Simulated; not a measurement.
**CaCd3F8: the cell at several levels of theory**

Aim: relax CaCd3F8 built on the fluorite host prototype with PBE, r2SCAN and PBEsol and see how far the functionals disagree on the cell. This is a trial cell built on a prototype, not taken from a measured structure, and it needn't be the compound's ground state.

The runs shown are made with an electronic-structure code. PAW datasets, plane waves, zero pressure. The cell comes from a prototype generator: it can be a known phase or a hypothetical one. Spin polarisation is off.

### Step 1. The system as given

This is the cell as the run starts from it, not yet at rest; its lengths are not the crystal's.

Space group Cmmm (No. 65), orthorhombic; conventional cell a = 7.290 Å, b = 10.310 Å, c = 3.645 Å, 11.42 Å³ an atom. Near Cd stand 8 F at 2.23 Å; near F stand 2 Cd at 2.23 Å and 2 Ca at 2.23 Å; near F stand 4 Cd at 2.23 Å; near F stand 3 Cd at 2.23 Å and 1 Ca at 2.23 Å.

As a file:

Space group Cmmm (No. 65). a = 7.290 Å, b = 10.310 Å, c = 3.645 Å, α = 90.00°, β = 90.00°, γ = 90.00°
| atom | site | symmetry | x | y | z |
| --- | --- | --- | --- | --- | --- |
| Cd | 2a | mmm | 0.0000 | 0.0000 | 0.0000 |
| F | 4j | m2m | 0.5000 | 0.1250 | 0.5000 |
| F | 4j | m2m | 0.5000 | 0.3750 | 0.5000 |
| Cd | 4f | ..2/m | 0.2500 | 0.7500 | 0.5000 |
| F | 8p | ..m | 0.7500 | 0.8750 | 0.0000 |
| Ca | 2b | mmm | 0.5000 | 0.0000 | 0.0000 |

### Step 2. Relaxation with PBE

The input, input.yaml:

```yaml
crystal:
  lattice:
    - [3.64513635, -5.15500126, 0.0]
    - [3.64513635, 5.15500126, 0.0]
    - [0.0, 0.0, 3.64513635]
  atoms:
    - { symbol: Cd, position: [0.0, 0.0, 0.0] }
    - { symbol: F, position: [0.375, 0.625, 0.5] }
    - { symbol: F, position: [0.125, 0.875, 0.5] }
    - { symbol: Cd, position: [0.5, 0.0, 0.5] }
    - { symbol: F, position: [0.875, 0.625, 0.0] }
    - { symbol: F, position: [0.625, 0.875, 0.0] }
    - { symbol: Cd, position: [0.0, 0.5, 0.5] }
    - { symbol: F, position: [0.375, 0.125, 0.0] }
    - { symbol: F, position: [0.125, 0.375, 0.0] }
    - { symbol: Ca, position: [0.5, 0.5, 0.0] }
    - { symbol: F, position: [0.875, 0.125, 0.5] }
    - { symbol: F, position: [0.625, 0.375, 0.5] }
kpoints:
  mp_grid: { grid: [4, 4, 6] }
hamiltonian:
  xc: pbe
scf:
  occupations: { method: fermi_dirac, width: 0.02 }
relax:
  f_tol: 0.005
  cell: {}
```

Standard output:

```text
Engine: dft, x86_64-unknown-linux-gnu
Pseudopotentials: kind: paw
Pseudopotential: Cd, paw, valence charge 20, recommended cutoff 420 eV (normal), Cd.paw
Pseudopotential: F, paw, valence charge 7, recommended cutoff 420 eV (normal), F.paw
Pseudopotential: Ca, paw, valence charge 10, recommended cutoff 420 eV (normal), Ca.paw
Functional definition: PBE
  parameter kappa = 0.804
  parameter beta = 0.06672455060314922
  exchange = pbe_x(kappa = kappa, mu = beta*pi^2/3)
  correlation = pbe_c(beta = beta)
Crystal: 12 atoms, lattice volume = 136.989 Å³
Basis set: ecut = 420 eV, 2641 PW (Γ), exchange–correlation on 90×90×50 points (8 copies of the dense FFT grid, shifted against one another)
Bands: 76, of which v1, the nominal top of the filled ones, is band 63 counted from 1 (62 counted from 0)
Symmetry: 8 space group operations
Space group: Cmmm (ITA 65), of the structure as read, at distance tolerance 5.2e-5 Å
k-points: 28 of 96
Non-local potential: Cd, projectors of the file, l = 0: 3, l = 1: 2, l = 2: 2, l = 3: 1
Non-local potential: F, projectors of the file, l = 0: 2, l = 1: 2, l = 2: 1
Non-local potential: Ca, projectors of the file, l = 0: 3, l = 1: 2, l = 2: 2
PAW form: soft (Blöchl's): semilocal exchange-correlation on the pseudo side does not see the compensation charge
PAW one-centre angular grid: Cd, 590 points (default); XC on 64 Gauss nodes
PAW one-centre angular grid: F, 110 points (default); XC on 64 Gauss nodes
PAW one-centre angular grid: Ca, 110 points (default); XC on 64 Gauss nodes
Initial density: superposition of atomic densities (neutral atoms: chi_scale 0, normalization atom), corrected by the library's trained network
Initial wavefunctions: pseudopotential atomic-orbital guess
Functional: x = pbe(κ = 0.804, μ = 0.2195149727645171), c = pbe(β = 0.06672455060314922)
SCF iter   1: F=—  HF=-33054.351697 eV  |F-HF|=—  |Δ(HF+E_count)|=         —  Δρ=1.61e-3  dr2=2.00e-3  ethr=1.77e-3  ⟨swp⟩=8.1  Hψ=8803  notcnv=0  defer=13
preconditioner: auto → Resta (q_TF=auto, 2.691 Å⁻¹)  ε∞=4.5  [insulator: Δε(μ)=4.227 eV  Ē_g=16.885 eV  σ=0.020 eV  W_gap=1.00  n_scr=48 (ndim 8)  ℏωp=31.7 eV  f_vac=0.111  D(μ)=0.00/eV (n_scr^D=0)  ε∞_Penn≈4.5]
SCF iter   2: F=—  HF=-33054.352232 eV  |F-HF|=—  |Δ(HF+E_count)|=   5.36e-4  Δρ=5.75e-4  dr2=4.11e-4  ethr=1.59e-6  ⟨swp⟩=2.4  Hψ=4030  notcnv=0  defer=221
SCF iter   3: F=—  HF=-33054.353550 eV  |F-HF|=—  |Δ(HF+E_count)|=   1.32e-3  Δρ=2.76e-4  dr2=9.22e-5  ethr=3.27e-7  ⟨swp⟩=2.0  Hψ=3011  notcnv=0  defer=221
SCF iter   4: F=—  HF=-33054.353094 eV  |F-HF|=—  |Δ(HF+E_count)|=   4.56e-4  Δρ=6.74e-5  dr2=6.46e-6  ethr=7.31e-8  ⟨swp⟩=2.0  Hψ=3312  notcnv=0  defer=221
SCF iter   5: F=—  HF=-33054.353096 eV  |F-HF|=—  |Δ(HF+E_count)|=   2.45e-6  Δρ=2.90e-5  dr2=8.58e-7  ethr=5.13e-9  ⟨swp⟩=2.0  Hψ=3110  notcnv=0  defer=221
SCF iter   6: F=—  HF=-33054.353097 eV  |F-HF|=—  |Δ(HF+E_count)|=   4.32e-7  Δρ=1.22e-5  dr2=1.56e-7  ethr=6.81e-10  ⟨swp⟩=2.0  Hψ=3260  notcnv=0  defer=221
SCF iter   7: F=-33054.353097 eV  HF=-33054.353097 eV  |F-HF|=1.68e-8  |Δ(HF+E_count)|=   4.43e-9  Δρ=3.77e-6  dr2=1.67e-8  ethr=7.94e-11  ⟨swp⟩=4.0  Hψ=6518  notcnv=0
SCF 1 converged in 7 iterations: F = -33054.353097 eV  dr2 = 1.67e-8
relax step   1: F+E_penalty+E_count = -33054.35309657 eV  Δ(F+E_penalty+E_count) = +0.000e0 eV  max|allowed force component| = 1.573e-1 eV/Å  Δτ_max = 0.0000 Å  P = +26.385 GPa  Ω = 136.989 Å³  (7 SCF iters, dr2 threshold 1.00e-7 eV, accepted)
[... from here on, the SCF cycles and remarks between the steps are left out ...]
relax step   2: F+E_penalty+E_count = -33055.98844132 eV  Δ(F+E_penalty+E_count) = -1.635e0 eV  max|allowed force component| = 7.758e-2 eV/Å  Δτ_max = 0.0104 Å  P = +2.223 GPa  Ω = 158.062 Å³  energy of the carried Pulay correction = -8.869e-2 eV  (8 SCF iters, dr2 threshold 1.20e-6 eV, accepted)
relax step   3: F+E_penalty+E_count = -33055.99954098 eV  Δ(F+E_penalty+E_count) = -1.110e-2 eV  max|allowed force component| = 1.369e-2 eV/Å  Δτ_max = 0.0072 Å  P = +0.330 GPa  Ω = 160.363 Å³  energy of the carried Pulay correction = -9.761e-2 eV  (6 SCF iters, dr2 threshold 1.20e-6 eV, accepted)
relax step   4: F+E_penalty+E_count = -33055.99846394 eV  Δ(F+E_penalty+E_count) = +1.077e-3 eV  max|allowed force component| = 2.059e-3 eV/Å  Δτ_max = 0.0015 Å  P = +0.003 GPa  Ω = 160.774 Å³  energy of the carried Pulay correction = -9.920e-2 eV  (5 SCF iters, dr2 threshold 2.86e-7 eV, accepted)
relax step   5: F+E_penalty+E_count = -33056.27261686 eV  Δ(F+E_penalty+E_count) = -2.742e-1 eV  max|allowed force component| = 2.018e-3 eV/Å  Δτ_max = 0.0000 Å  P = +2.755 GPa  Ω = 160.774 Å³  stress off target by 2.78e0 GPa  SCF on the basis re-selected at this cell (its energy is not comparable with the rows above)  (9 SCF iters)
relax step   6: F+E_penalty+E_count = -33056.29376048 eV  Δ(F+E_penalty+E_count) = -2.114e-2 eV  max|allowed force component| = 2.638e-3 eV/Å  Δτ_max = 0.0017 Å  P = +0.603 GPa  Ω = 164.312 Å³  energy of the carried Pulay correction = -1.548e-2 eV  (7 SCF iters, dr2 threshold 1.20e-6 eV, accepted)
relax step   7: F+E_penalty+E_count = -33056.29038054 eV  Δ(F+E_penalty+E_count) = +3.380e-3 eV  max|allowed force component| = 2.090e-3 eV/Å  Δτ_max = 0.0003 Å  P = -0.013 GPa  Ω = 165.404 Å³  energy of the carried Pulay correction = -2.086e-2 eV  (6 SCF iters, dr2 threshold 9.50e-7 eV, accepted)
relax step   8: F+E_penalty+E_count = -33056.31216128 eV  Δ(F+E_penalty+E_count) = -2.178e-2 eV  max|allowed force component| = 2.115e-3 eV/Å  Δτ_max = 0.0000 Å  P = +0.042 GPa  Ω = 165.404 Å³  stress off target by 5.33e-2 GPa  SCF on the basis re-selected at this cell (its energy is not comparable with the rows above)  (8 SCF iters)
relax step   9: F+E_penalty+E_count = -33056.31187088 eV  Δ(F+E_penalty+E_count) = +2.904e-4 eV  max|allowed force component| = 5.967e-4 eV/Å  Δτ_max = 0.0003 Å  P = -0.000 GPa  Ω = 165.482 Å³  energy of the carried Pulay correction = -3.033e-4 eV  (6 SCF iters, dr2 threshold 7.09e-9 eV, accepted)
relax step  10: F+E_penalty+E_count = -33056.31210110 eV  Δ(F+E_penalty+E_count) = -2.302e-4 eV  max|allowed force component| = 5.923e-4 eV/Å  Δτ_max = 0.0000 Å  P = +0.000 GPa  Ω = 165.482 Å³  stress off target by 4.47e-3 GPa  SCF on the basis re-selected at this cell (its energy is not comparable with the rows above)  (8 SCF iters)
basis re-selected at this cell: Δ(F+E_penalty+E_count) = -2.302e-4 eV, ΔP = +0.001 GPa vs the last step (what re-selecting the basis moved, of the pressure what is left beyond the Pulay correction that the steps carried, after the strain that the cell walked since its last selection, with what the two solves' SCF thresholds leave and, on support functions, any second-order correction that the steps lacked; it is no measure of the basis error at this ecutwfc). This SCF's stress stands 4.47e-3 GPa from its target on what of the cell is left free (relax.cell.stress_tol is 5.00e-2 GPa) and its largest allowed force component is 5.92e-4 eV/Å (relax.f_tol is 5.00e-3 eV/Å): within both
SCF converged after 8 iterations
Free energy (F): -33056.312101 eV
Harris-Foulkes:  -33056.312101 eV  (|F-HF|=0.00e0)
Internal energy: -33056.312101 eV  (E = F + TS)
E sigma→0 (E₀):  -33056.312101 eV
Fermi energy:    6.838089 eV
--- Per-component energies (eV) ---
  E_band       = -1728.962591
  E_kinetic    = 3444.285186
  E_local      = -15354.934817  (includes V_loc(G=0)·N_el)
  E_nonlocal   = 761.780990
  E_hartree    = 6650.089231
  E_xc         = -1303.234167
  E_vxc        = -1650.576475  (∫ρ·V_xc dr)
  E_paw        = -14722.352130  (= ΣΔE_a)
  E_vpaw       = -2229.712313  (= ΣTr[D̂ρ^β])
  E_aug_tail   = 0.016375  (compensation charges beyond the density's cutoff)
  E_ewald      = -12531.962770
  E_smearing   = -0.000000  (= −TS)
  E_closure    = 0.000000  (closes the sum)
  Σ components = -33056.312101   (vs F -33056.312101, Δ=0.00e0)
--- Forces (eV/Å), atoms counted from 1 ---
  atom   1  Cd     0.00000000     0.00000000     0.00000000
  atom   2  F      0.00000000    -0.00057110     0.00000000
  atom   3  F      0.00000000     0.00059233     0.00000000
  atom   4  Cd     0.00000000     0.00000000     0.00000000
  atom   5  F     -0.00045825     0.00006046     0.00000000
  atom   6  F     -0.00045825    -0.00006046     0.00000000
  atom   7  Cd     0.00000000     0.00000000     0.00000000
  atom   8  F      0.00045825     0.00006046     0.00000000
  atom   9  F      0.00045825    -0.00006046     0.00000000
  atom  10  Ca     0.00000000     0.00000000     0.00000000
  atom  11  F      0.00000000    -0.00059233     0.00000000
  atom  12  F      0.00000000     0.00057110     0.00000000
  max |Σ_I F_I| component: 5.42e-20 eV/Å
--- Stress (GPa, compression-positive) ---
        0.004471       0.000000       0.000000
        0.000000      -0.001279       0.000000
        0.000000       0.000000      -0.002155
  P = ⅓ Tr σ = 0.0003 GPa (0.003 kbar)
--- Band table (eV; the first three rows and the last of 28) ---
  k-point 0: bands = ["-93.4386", "-93.4385", "-93.4190", "-54.5445", "-54.5443", "-54.5401", "-54.5396", "-54.5395", "-54.5393", "-54.5243", "-54.5215", "-54.5197", "-31.2944", "-15.3470", "-15.1664", "-15.0225", "-14.9171", "-14.9038", "-14.8878", "-14.7472", "-14.4395", "-12.3032", "-12.1171", "-12.0084", "-0.2986", "-0.2722", "-0.2603", "-0.0549", "0.0044", "0.0284", "0.1867", "0.3174", "0.5638", "0.5936", "0.6063", "0.6300", "0.6656", "0.6759", "0.8176", "2.0026", "2.5270", "2.5421", "2.5584", "3.0787", "3.1201", "3.1865", "3.4558", "3.5093", "3.5704", "3.6217", "3.7008", "3.7909", "3.9042", "4.3316", "4.3405", "4.3491", "4.5556", "4.5710", "4.5940", "4.6280", "4.7026", "4.9564", "4.9734", "8.5700", "11.8157", "12.2594", "13.7224", "14.1207", "14.2375", "14.3499", "15.0056", "15.1382", "15.4160", "15.6820", "17.0076", "17.7491"]
[... 3 lines left out ...]
--- Relaxed structure (7 steps of the walk, 7 accepted, 3 SCFs on fresh bases) ---
  F+E_penalty+E_count = -33056.31210110 eV   max|allowed force component| = 5.923e-4 eV/Å   (the final SCF, on the basis selected at the relaxed cell)
  cell:  # Å, volume = 165.4825 Å³
    - [3.8845932723043135, -5.490027874650938, 0.0]
    - [3.8845932723043135, 5.490027874650938, 0.0]
    - [0.0, 0.0, 3.879733079260545]
  atoms:
    - { symbol: Cd, position: [3.178428557530609e-20, 3.266062077372328e-20, 0.0] }
    - { symbol: F, position: [0.3750079174204176, 0.6249920825795824, 0.5] }
    - { symbol: F, position: [0.12491468313171139, 0.8750853168682886, 0.5] }
    - { symbol: Cd, position: [0.5, 0.0, 0.5] }
    - { symbol: F, position: [0.8750548367625473, 0.6253009791500632, 0.0] }
    - { symbol: F, position: [0.6253009791500632, 0.8750548367625473, 0.0] }
    - { symbol: Cd, position: [0.0, 0.5, 0.5] }
    - { symbol: F, position: [0.3746990208499369, 0.124945163237453, 0.0] }
    - { symbol: F, position: [0.124945163237453, 0.3746990208499369, 0.0] }
    - { symbol: Ca, position: [0.5, 0.5, 0.0] }
    - { symbol: F, position: [0.8750853168682886, 0.12491468313171139, 0.5] }
    - { symbol: F, position: [0.6249920825795824, 0.3750079174204176, 0.5] }
```

Wall time 19 s (1 × NVIDIA H100 80GB HBM3 with 2 threads of AMD EPYC 7R13 (Zen 3), shared host); peak host memory 1.2 GiB.

The steps:

```csv
step,energy change (meV/atom),largest force (eV/Å),pressure (GPa),volume (Å³/atom)
1,0.0,0.1573,26.38,11.416
2,-136.3,0.0776,2.22,13.172
3,-137.2,0.0137,0.33,13.364
4,-137.1,0.0021,0.00,13.398
5,-160.0,0.0020,2.75,13.398
6,-161.7,0.0026,0.60,13.693
7,-161.4,0.0021,-0.01,13.784
8,-163.3,0.0021,0.04,13.784
9,-163.2,0.0006,0.00,13.790
10,-163.3,0.0006,0.00,13.790
```

Steps 5, 8 solve the same cell on a plane-wave basis chosen anew, so the energy can jump there without a move.

The table lists every geometry solved, with passes on a fresh basis, whose energies don't compare exactly with the rows above.

|  | before | after | change |
| --- | --- | --- | --- |
| a (Å) | 7.290 | 7.769 | +6.57 % |
| b (Å) | 10.310 | 10.980 | +6.50 % |
| c (Å) | 3.645 | 3.880 | +6.44 % |
| volume (Å³/atom) | 11.416 | 13.790 | +20.80 % |
| shortest distance (Å) | 2.232 | 2.376 | +6.43 % |
| space group | Cmmm | Cmmm | same |

[end of part 1 of 3]
